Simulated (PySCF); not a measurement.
**NaCd: basis, grid and Hamiltonian**

Aim: see how much the energy and properties of NaCd depend on the numerical set-up.

The runs use PySCF 2.14.0; method and basis as typed in the scripts.

7 further runs of the same task are left out: 1 for a known fault of the program, 6 that didn't finish.

## Step 1: Starting geometry

NaCd: 2 atoms, charge 0, spin multiplicity 2.

Bond lengths: Na1–Cd2 2.975 Å.

## Step 2: The run that the others are compared with

The input, input.py:

```python
from pyscf import gto, scf, mp

mol = gto.M(
    atom='Na 0 0 0; Cd 0 0 2.975',
    basis='3-21g',
    charge=0,
    spin=1,
    symmetry=True,
    verbose=4,
)
mf = scf.UHF(mol)
mf.kernel()
mp.MP2(mf, frozen=15).kernel()
mf.dip_moment()
print('orbital energies (hartree):', [e[max(0, n-3):n+3].round(4) for e, n in zip(mf.mo_energy, mol.nelec)])
```

Started as:

```bash
OMP_NUM_THREADS=1 python input.py
```

The log of this run is left out.

Base result: E(SCF) = -5600.682300 Eh, 12 cycles, E(MP2) − E(SCF) = -0.11078 Eh, ⟨S²⟩ = 0.805, μ = 0.25 D (of the SCF density).

No relativity is included for the heavy element. The bond length is a typed value, not an optimised one.

## Step 3: Spin-free X2C on

Run 1 changes spin-free X2C: off → on.

Changes to input.py since step 2:

```diff
@@ -11,2 +11,3 @@
 mf = scf.UHF(mol)
+mf = mf.sfx2c1e()
 mf.kernel()
```

Started as:

```bash
OMP_NUM_THREADS=1 python input.py
```

Output, cut to the lines that bear on the results:

```text
[lines on the frontier levels of each cycle are left out]
PySCF version 2.14.0

[INPUT] verbose = 4
[INPUT] num. atoms = 2
[INPUT] num. electrons = 59
[INPUT] charge = 0
[INPUT] spin (= nelec alpha-beta = 2S) = 1
[INPUT] symmetry True subgroup None
[INPUT] Mole.unit = angstrom
[INPUT] Symbol           X                Y                Z      unit          X                Y                Z       unit  Magmom
[INPUT]  1 Na     0.000000000000   0.000000000000   0.000000000000 AA    0.000000000000   0.000000000000   0.000000000000 Bohr   0.0
[INPUT]  2 Cd     0.000000000000   0.000000000000   2.975000000000 AA    0.000000000000   0.000000000000   5.621935220581 Bohr   0.0

nuclear repulsion = 93.9178377700034
point group symmetry = Coov
symmetry origin: [0.         0.         4.57377781]
symmetry axis x: [1. 0. 0.]
symmetry axis y: [0. 1. 0.]
symmetry axis z: [0. 0. 1.]
num. orbitals of irrep A1 = 21
num. orbitals of irrep E1x = 11
num. orbitals of irrep E1y = 11
num. orbitals of irrep E2x = 3
num. orbitals of irrep E2y = 3
number of shells = 21
number of NR pGTOs = 108
number of NR cGTOs = 49
basis = 3-21g
ecp = {}

******** <class 'pyscf.x2c.sfx2c1e.sfX2C1eSymAdaptedUHF'> ********
method = sfX2C1eSymAdaptedUHF
initial guess = minao
damping factor = 0
level_shift factor = 0
DIIS = <class 'pyscf.scf.diis.CDIIS'>
diis_start_cycle = 1
diis_space = 8
diis_damp = 0
SCF conv_tol = 1e-09
SCF conv_tol_grad = None
SCF max_cycles = 50
direct_scf = True
direct_scf_tol = 1e-13
number electrons alpha = 30  beta = 29

******** <class 'pyscf.x2c.sfx2c1e.SpinFreeX2CHelper'> ********
approx = 1e
xuncontract = 1
Freeze 0 electrons in irreps []
    59 free electrons in irreps A1 E1x E1y E2x E2y
Set gradient conv threshold to 3.16228e-05
init E= -5676.21432019733

cycle= 1 E= -5687.52733750997  delta_E= -11.3  |g|= 0.231  |ddm|= 0.859
cycle= 2 E= -5687.54044503019  delta_E= -0.0131  |g|= 0.103  |ddm|= 0.417
cycle= 3 E= -5687.54378096364  delta_E= -0.00334  |g|= 0.00972  |ddm|= 0.123
cycle= 4 E= -5687.5442448054  delta_E= -0.000464  |g|= 0.00579  |ddm|= 0.098
cycle= 5 E= -5687.54451833773  delta_E= -0.000274  |g|= 0.00355  |ddm|= 0.0819
cycle= 6 E= -5687.54470361587  delta_E= -0.000185  |g|= 0.00161  |ddm|= 0.062
cycle= 7 E= -5687.54474129053  delta_E= -3.77e-05  |g|= 0.00033  |ddm|= 0.0321
cycle= 8 E= -5687.54474223307  delta_E= -9.43e-07  |g|= 8.73e-05  |ddm|= 0.00577
cycle= 9 E= -5687.54474230056  delta_E= -6.75e-08  |g|= 3.9e-05  |ddm|= 0.00147
cycle= 10 E= -5687.54474231524  delta_E= -1.47e-08  |g|= 1.57e-05  |ddm|= 0.000569
cycle= 11 E= -5687.54474231859  delta_E= -3.36e-09  |g|= 4.6e-06  |ddm|= 0.000341
cycle= 12 E= -5687.54474231877  delta_E= -1.76e-10  |g|= 1.34e-06  |ddm|= 7.15e-05
Extra cycle  E= -5687.54474231877  delta_E= -3.64e-12  |g|= 7.26e-07  |ddm|= 1.1e-05
converged SCF energy = -5687.54474231877  <S^2> = 0.79578925  2S+1 = 2.0452768

******** <class 'pyscf.mp.ump2.UMP2'> ********
nocc = (np.int64(15), np.int64(14)), nmo = (34, 34)
frozen orbitals 15
E(UMP2) = -5687.65252672027  E_corr = -0.107784401497181
E(SCS-UMP2) = -5687.6468722586  E_corr = -0.102129939827816
E_corr(same-spin) = -0.0313977022716934
E_corr(oppo-spin) = -0.0763866992254874
Dipole moment(X, Y, Z, Debye):  0.00000, -0.00000,  0.54352
orbital energies (hartree): [array([-0.7652, -0.2995, -0.1639,  0.0181,  0.0181,  0.0264]), array([-0.765 , -0.7648, -0.286 ,  0.0238,  0.0303,  0.0303])]
```

Wall time 0.98 s (1 thread of Arm Neoverse V2, shared host).

This run: E(SCF) = -5687.544742 Eh, 12 cycles, E(MP2) − E(SCF) = -0.10778 Eh, ⟨S²⟩ = 0.796, μ = 0.54 D (of the SCF density).

## Step 4: Def2-svpd (core potential on)

Run 2 changes basis set: 3-21g → def2-svpd; core potential: off → on; frozen orbitals: 15 → 1. The core potential changes with it: totals don't compare.

Changes to input.py since step 2:

```diff
@@ -4,3 +4,4 @@
     atom='Na 0 0 0; Cd 0 0 2.975',
-    basis='3-21g',
+    basis='def2-svpd',
+    ecp={'Cd': 'def2-svpd'},
     charge=0,
@@ -12,3 +13,3 @@
 mf.kernel()
-mp.MP2(mf, frozen=15).kernel()
+mp.MP2(mf, frozen=1).kernel()
 mf.dip_moment()
```

Started as:

```bash
OMP_NUM_THREADS=1 python input.py
```

Output:

```text
[lines on the frontier levels of each cycle are left out]
PySCF version 2.14.0

[INPUT] verbose = 4
[INPUT] num. atoms = 2
[INPUT] num. electrons = 31
[INPUT] charge = 0
[INPUT] spin (= nelec alpha-beta = 2S) = 1
[INPUT] symmetry True subgroup None
[INPUT] Mole.unit = angstrom
[INPUT] Symbol           X                Y                Z      unit          X                Y                Z       unit  Magmom
[INPUT]  1 Na     0.000000000000   0.000000000000   0.000000000000 AA    0.000000000000   0.000000000000   0.000000000000 Bohr   0.0
[INPUT]  2 Cd     0.000000000000   0.000000000000   2.975000000000 AA    0.000000000000   0.000000000000   5.621935220581 Bohr   0.0

nuclear repulsion = 39.1324324041681
point group symmetry = Coov
symmetry origin: [0.         0.         4.57377781]
symmetry axis x: [1. 0. 0.]
symmetry axis y: [0. 1. 0.]
symmetry axis z: [0. 0. 1.]
num. orbitals of irrep A1 = 20
num. orbitals of irrep E1x = 11
num. orbitals of irrep E1y = 11
num. orbitals of irrep E2x = 4
num. orbitals of irrep E2y = 4
num. orbitals of irrep E3x = 1
num. orbitals of irrep E3y = 1
number of shells = 20
number of NR pGTOs = 96
number of NR cGTOs = 52
basis = def2-svpd
ecp = {'Cd': 'def2-svpd'}

******** <class 'pyscf.scf.uhf_symm.SymAdaptedUHF'> ********
method = SymAdaptedUHF
initial guess = minao
damping factor = 0
level_shift factor = 0
DIIS = <class 'pyscf.scf.diis.CDIIS'>
diis_start_cycle = 1
diis_space = 8
diis_damp = 0
SCF conv_tol = 1e-09
SCF conv_tol_grad = None
SCF max_cycles = 50
direct_scf = True
direct_scf_tol = 1e-13
number electrons alpha = 16  beta = 15
Freeze 0 electrons in irreps []
    31 free electrons in irreps A1 E1x E1y E2x E2y E3x E3y
Set gradient conv threshold to 3.16228e-05
init E= -314.001159683334

cycle= 1 E= -328.084283590732  delta_E= -14.1  |g|= 1.04  |ddm|= 2.41
cycle= 2 E= -328.43243726272  delta_E= -0.348  |g|= 0.726  |ddm|= 2.59
cycle= 3 E= -328.622056687526  delta_E= -0.19  |g|= 0.0418  |ddm|= 0.701
cycle= 4 E= -328.627266134577  delta_E= -0.00521  |g|= 0.0211  |ddm|= 0.171
cycle= 5 E= -328.629500392325  delta_E= -0.00223  |g|= 0.0117  |ddm|= 0.111
cycle= 6 E= -328.630270719567  delta_E= -0.00077  |g|= 0.00617  |ddm|= 0.0736
cycle= 7 E= -328.630578417413  delta_E= -0.000308  |g|= 0.00179  |ddm|= 0.0752
cycle= 8 E= -328.630607365964  delta_E= -2.89e-05  |g|= 0.000795  |ddm|= 0.0256
cycle= 9 E= -328.63061277957  delta_E= -5.41e-06  |g|= 0.000184  |ddm|= 0.0153
cycle= 10 E= -328.630612938618  delta_E= -1.59e-07  |g|= 5.62e-05  |ddm|= 0.00203
cycle= 11 E= -328.630612954715  delta_E= -1.61e-08  |g|= 3.09e-05  |ddm|= 0.000354
cycle= 12 E= -328.63061296482  delta_E= -1.01e-08  |g|= 1.85e-05  |ddm|= 0.000326
cycle= 13 E= -328.630612969307  delta_E= -4.49e-09  |g|= 7.1e-06  |ddm|= 0.000262
cycle= 14 E= -328.6306129698  delta_E= -4.93e-10  |g|= 2.78e-06  |ddm|= 9.45e-05
Extra cycle  E= -328.630612969819  delta_E= -1.94e-11  |g|= 1.66e-06  |ddm|= 7.72e-06
converged SCF energy = -328.630612969819  <S^2> = 0.79329172  2S+1 = 2.0428331

******** <class 'pyscf.mp.ump2.UMP2'> ********
nocc = (np.int64(15), np.int64(14)), nmo = (51, 51)
frozen orbitals 1
E(UMP2) = -329.00969117495  E_corr = -0.379078205130145
E(SCS-UMP2) = -328.968971885047  E_corr = -0.338358915227751
E_corr(same-spin) = -0.134463381840488
E_corr(oppo-spin) = -0.244614823289657
Dipole moment(X, Y, Z, Debye):  0.00000,  0.00000,  0.48101
orbital energies (hartree): [array([-0.7325, -0.312 , -0.1644,  0.016 ,  0.016 ,  0.0281]), array([-0.7321, -0.7321, -0.2984,  0.0223,  0.0281,  0.0281])]
```

Wall time 0.99 s (1 thread of Arm Neoverse V2, shared host).

Result: E(SCF) = -328.630613 Eh, 14 cycles, E(MP2) − E(SCF) = -0.37908 Eh, ⟨S²⟩ = 0.793, μ = 0.48 D (of the SCF density).

## Step 5: All runs together

```tsv
run	E(SCF) (hartree)	from base (eV)	cycles	gap, α spin (eV)	SCF dipole (D)	functions	after the SCF
base	-5600.682300	0	12	4.93	0.25	49	MP2 correlation -3.014 eV, core frozen
spin-free X2C on	-5687.544742	-2363.6475	12	4.95	0.54	49	MP2 correlation -2.933 eV, core frozen
def2-svpd (core potential on)	-328.630613	not comparable	14	4.91	0.48	52	MP2 correlation -10.315 eV, core frozen
```

Wall time on 1 thread of Arm Neoverse V2, shared host, start-up included: base 0.94 s; spin-free X2C on 0.98 s; def2-svpd (core potential on) 0.99 s.

Scalar relativity lowers the total energy by 2363.65 eV, nearly all of it in the inner shells; a basis contracted without relativity catches only part of it.
